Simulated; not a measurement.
# Li3Cu: the cost of one run

Method: DFT PBE, scalar-relativistic, plane waves, PAW.

## 1. The structure to begin with

Symmetry: P4/mmm, No. 123, tetragonal system. The conventional cell has a = 3.875 Å, b = 3.875 Å, c = 3.835 Å, α = 90.00°, β = 90.00°, γ = 90.00°. Around Li (site symmetry mmm) lie 8 Li at 2.73 to 2.74 Å and 4 Cu at 2.73 Å. Li (site symmetry 4/mmm) has 8 Li at 2.73 Å and 4 Cu at 2.74 Å as nearest neighbours. Cu (site symmetry 4/mmm) has 12 Li at 2.73 to 2.74 Å as nearest neighbours.

Structure file:

```
CELL_PARAMETERS angstrom
3.87474 0.00000 0.00000
0.00000 3.87474 0.00000
0.00000 0.00000 3.83492
ATOMIC_POSITIONS crystal
Li 0.00000 0.50000 0.50000
Li 0.50000 0.00000 0.50000
Li 0.50000 0.50000 0.00000
Cu 0.00000 0.00000 0.00000
```

This is candidate A: Cu3Pd type (P4/mmm, No. 123).

(A quick probe on a coarse mesh, which set the mesh and smearing, is not shown.)

## 3. Relaxing cell and atoms (candidate A)

Input file input.yaml:

```yaml
crystal:
  lattice:
    - [3.8747446109, 0.0, 0.0]
    - [0.0, 3.8747446109, 0.0]
    - [0.0, 0.0, 3.8349176444]
  atoms:
    - { symbol: Li, position: [0.0, 0.5, 0.5] }
    - { symbol: Li, position: [0.5, 0.0, 0.5] }
    - { symbol: Li, position: [0.5, 0.5, 0.0] }
    - { symbol: Cu, position: [0.0, 0.0, 0.0] }
basis:
  ecutwfc: 420
kpoints:
  mp_grid: { grid: [12, 12, 12] }
hamiltonian:
  xc: pbe
scf:
  occupations: { method: gaussian, width: 0.1 }
output:
  forces: true
  stress: true
  eigenvalues: true
relax:
  adjacent_minimum: "off"
  f_tol: 0.01
  max_steps: 80
  cell: { stress_tol: 0.05 }
```

Started as:

```sh
$ dft run input.yaml --threads 1 --pin off --max-ram 2560MiB --backend cpu --events-out ev --progress --plain --runs-dir out
```

**Question.** How long does this run take on 1 thread of Arm Neoverse V1, shared host, and how much memory does it need?

About 57 s, with a peak of 0.46 GiB.
